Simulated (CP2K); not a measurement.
# C2H3BFNO (SMILES FCB1N=CO1): a chain of runs

Aim: a geometry optimisation (GFN2-xTB), then a short trajectory (GFN2-xTB) of C2H3BFNO. 

The calculation is run with CP2K 2026.2.

5 further runs of the same task are left out: 5 set aside as unsound or not needed.

## Step 1: The structure to begin with

C2H3BFNO has 9 atoms, charge 0, and is taken as a singlet. As SMILES, `FCB1N=CO1`. The coordinates come from a GFN2-xTB relaxation. This is one conformer, not always the lowest. The run starts from this shape.

Bond lengths: F1–C2 1.377 Å, C2–B3 1.575 Å, B3–N4 1.482 Å, N4–C5 1.283 Å, B3–O6 1.435 Å, C5–O6 1.362 Å, C2–H7 1.097 Å, C2–H8 1.097 Å, C5–H9 1.079 Å. Some angles: F1–C2–B3 114.3°, C2–B3–N4 131.8°, C2–B3–O6 130.7°, N4–B3–O6 93.9°, B3–N4–C5 77.2°, N4–C5–O6 107.3°, B3–O6–C5 76.5°, F1–C2–H7 106.6°, F1–C2–H8 106.5°, B3–C2–H7 111.2°.

## Step 2: A geometry optimisation at GFN2-xTB (run 1)

Contents of molecule.xyz:

```xyz
9

F     -0.979660    -1.945830     0.723110
C     -0.472910    -0.723270     1.103940
B      0.383010    -0.001320    -0.004070
N      0.774030     1.416820    -0.182810
C      0.569680     1.024590    -1.387470
O      0.605770    -0.336960    -1.380900
H     -1.330520    -0.109200     1.404840
H      0.129050    -0.902200     2.003240
H      0.321550     1.577380    -2.279880
```

Contents of molecule.inp:

```
&GLOBAL
 PROJECT_NAME molecule
 RUN_TYPE GEO_OPT
 PRINT_LEVEL LOW
&END GLOBAL

&FORCE_EVAL
 METHOD Quickstep
 &DFT
  ! Quickstep
  &QS
   METHOD XTB
   EPS_DEFAULT 1.0E-10
   &XTB
    GFN_TYPE TBLITE
    &TBLITE
     METHOD GFN2
    &END TBLITE
    CHECK_ATOMIC_CHARGES F
   &END XTB
  &END QS
  &POISSON
   PERIODIC NONE
   POISSON_SOLVER ANALYTIC
  &END POISSON
  ! self-consistent field
  &SCF
   SCF_GUESS ATOMIC
   EPS_SCF 1.0E-07
   MAX_SCF 150
   ADDED_MOS 2
   &DIAGONALIZATION
    ALGORITHM STANDARD
   &END DIAGONALIZATION
   &MIXING
    METHOD DIRECT_P_MIXING
    ALPHA 0.4
   &END MIXING
   &SMEAR ON
    METHOD FERMI_DIRAC
    ELECTRONIC_TEMPERATURE [K] 300
   &END SMEAR
  &END SCF
  &PRINT
   &MOMENTS
    PERIODIC F
    REFERENCE COM
    MAX_MOMENT 1
   &END MOMENTS
   &MULLIKEN OFF
   &END MULLIKEN
   &HIRSHFELD OFF
   &END HIRSHFELD
  &END PRINT
 &END DFT
 ! structure
 &SUBSYS
  ! vacuum box
  &CELL
   ABC 12.1 13.5 14.3
   PERIODIC NONE
  &END CELL
  &TOPOLOGY
   COORD_FILE_NAME molecule.xyz
   COORD_FILE_FORMAT XYZ
   &CENTER_COORDINATES
   &END CENTER_COORDINATES
  &END TOPOLOGY
 &END SUBSYS
&END FORCE_EVAL

! ionic moves
&MOTION
 &GEO_OPT
  OPTIMIZER LBFGS
  MAX_ITER 100
  MAX_FORCE 4.5E-04
  RMS_FORCE 3.0E-04
 &END GEO_OPT
 &PRINT
  &TRAJECTORY
   &EACH
    GEO_OPT 1
   &END EACH
  &END TRAJECTORY
  &FORCES ON
   &EACH
    GEO_OPT 1
   &END EACH
  &END FORCES
  &RESTART OFF
  &END RESTART
  &RESTART_HISTORY OFF
  &END RESTART_HISTORY
 &END PRINT
&END MOTION
```

Command:

```
$ OMP_NUM_THREADS=1 cp2k.psmp molecule.inp > molecule.out
```

Output:

```text
CP2K| version string:                                       CP2K version 2026.2
[...]
 GLOBAL| Method name                                                        CP2K
[...]
 GLOBAL| Run type                                                        GEO_OPT
[...]
                             - Atoms:                                          9
[...]
                             - Spherical basis functions:                     27
[...]
 Number of electrons:                                                         32
[...]
  *** SCF run converged in    18 steps ***
[...]
 ENERGY| Total FORCE_EVAL ( QS ) energy [hartree]            -18.717672505886991
[...]
 OPT| Step number                                                              1
[...]
 OPT| Total energy [hartree]                                      -18.7176725719
[...]
 ***                    GEOMETRY OPTIMIZATION COMPLETED                      ***
[...]
  *** SCF run converged in     1 steps ***
[...]
  Fermi energy:                                                -0.32711552198965
[...]
 TB_DIPOLE| Moment [Debye]         -0.15798800       1.53287402       0.85122539
 TB_DIPOLE| Derivative [a.u.]       0.00000000       0.00000000       0.00000000
 ENERGY| Total FORCE_EVAL ( QS ) energy [hartree]            -18.717672571891928
[...]
```

Run time: 0.36 s. Hardware: 1 thread of Arm Neoverse V1, shared host.

After the run. Bond lengths: F1–C2 1.377 Å, C2–B3 1.574 Å, B3–N4 1.482 Å, N4–C5 1.283 Å, B3–O6 1.435 Å, C5–O6 1.362 Å, C2–H7 1.097 Å, C2–H8 1.097 Å, C5–H9 1.078 Å. Some angles: F1–C2–B3 114.4°, C2–B3–N4 131.9°, C2–B3–O6 130.7°, N4–B3–O6 93.8°, B3–N4–C5 77.3°, N4–C5–O6 107.3°, B3–O6–C5 76.5°, F1–C2–H7 106.6°, F1–C2–H8 106.5°, B3–C2–H7 111.2°.

## Step 3: A short trajectory at GFN2-xTB (NVE dynamics) (run 2)

Contents of molecule.xyz:

```xyz
9

F      5.348538     4.988461     8.011386
C      5.855448     6.210968     8.392148
B      6.711060     6.932669     7.284975
N      7.102206     8.351066     7.105298
C      6.897925     7.958895     5.900541
O      6.934144     6.597345     5.907297
H      4.997761     6.825044     8.693219
H      6.457292     6.031950     9.291549
H      6.649831     8.511639     5.008468
```

Contents of run.inp:

```
&global
  project_name run
  run_type MD
  print_level LOW
  seed 4521
&end global

&force_eval
  method Quickstep
  &dft
    charge 0
    multiplicity 1
    &qs
      method XTB
      eps_default 1.0E-10
      &xtb
        gfn_type TBLITE
        &tblite
          method GFN2
        &end tblite
        check_atomic_charges F
      &end xtb
    &end qs
    &poisson
      periodic NONE
      poisson_solver ANALYTIC
    &end poisson
    &scf
      scf_guess ATOMIC
      eps_scf 1.0E-07
      max_scf 150
      added_mos 2
      &diagonalization
        algorithm STANDARD
      &end diagonalization
      &mixing
        method DIRECT_P_MIXING
        alpha 0.4
      &end mixing
      &smear ON
        method FERMI_DIRAC
        electronic_temperature [K] 300
      &end smear
    &end scf
    &print
      &moments
        periodic F
        reference COM
        max_moment 1
      &end moments
      &mulliken OFF
      &end mulliken
      &hirshfeld OFF
      &end hirshfeld
    &end print
  &end dft
  &subsys
    &cell
      abc [angstrom] 12.1 13.5 14.3
      periodic NONE
    &end cell
    &topology
      coord_file_name molecule.xyz
      coord_file_format XYZ
      &center_coordinates
      &end center_coordinates
    &end topology
  &end subsys
&end force_eval

&motion
  &md
    ensemble NVE
    steps 30
    timestep 1
    temperature 100
  &end md
  &print
    &trajectory
      &each
        md 1
      &end each
    &end trajectory
    &forces ON
      &each
        md 1
      &end each
    &end forces
    &restart OFF
    &end restart
    &restart_history OFF
    &end restart_history
  &end print
&end motion
```

Command:

```
$ OMP_NUM_THREADS=1 cp2k.psmp -i run.inp -o run.out
```

Output:

```text
CP2K| version string:                                       CP2K version 2026.2
[...]
 GLOBAL| Method name                                                        CP2K
[...]
 GLOBAL| Run type                                                             MD
[...]
                             - Atoms:                                          9
[...]
                             - Spherical basis functions:                     27
[...]
 Number of electrons:                                                         32
[...]
  *** SCF run converged in    18 steps ***
[...]
 ENERGY| Total FORCE_EVAL ( QS ) energy [hartree]            -18.717672571687313
[...]
 MD| Step number                                                               1
[...]
  *** SCF run converged in    11 steps ***
[...]
  Fermi energy:                                                -0.32698026281339
[...]
 TB_DIPOLE| Moment [Debye]         -0.30665675       1.56713569       0.91094569
 TB_DIPOLE| Derivative [a.u.]      -0.00005762       0.00000413       0.00003576
 ENERGY| Total FORCE_EVAL ( QS ) energy [hartree]            -18.715576514722336
[...]
 MD| Temperature [K]                              37.870334            52.059765
[...]
```

Wall time 1.2 s (1 thread of Arm Neoverse V1, shared host).

Step by step:

```csv
step,potential energy change (eV),largest force (eV/Å),temperature (K)
0,0.0000,0.0225,100
2,0.0173,0.7928,82
4,0.0439,1.2028,52
6,0.0638,1.2358,30
8,0.0742,1.1754,19
10,0.0602,1.0031,34
12,0.0450,0.7180,51
14,0.0412,0.6976,55
16,0.0354,0.9831,61
18,0.0359,1.0892,61
20,0.0370,0.9769,60
22,0.0306,0.9056,67
24,0.0371,1.0003,60
26,0.0463,1.0134,50
28,0.0500,0.8401,45
30,0.0570,0.9206,38
```

## Step 4: Summary of results

```
                                                  quantity         value
                  run 1, GFN2-xTB: total energy at the end  -18.71767 Eh
run 1, GFN2-xTB: dipole moment (from atomic charges alone)        1.76 D
       run 2, GFN2-xTB: potential energy of the last frame  -18.71558 Eh
```

What this shows: The dipole (run 1, GFN2-xTB) comes from point charges on the atoms alone, without atomic dipoles, so it is partial. The optimisation (run 1, GFN2-xTB) took 1 steps and changed the energy by -0.000 eV. The run spans only 30 fs, so it is not equilibrated: the temperature averages 56 K over its second half, against 100 K at the start, as kinetic energy flows into the vibrations of a start near a minimum.
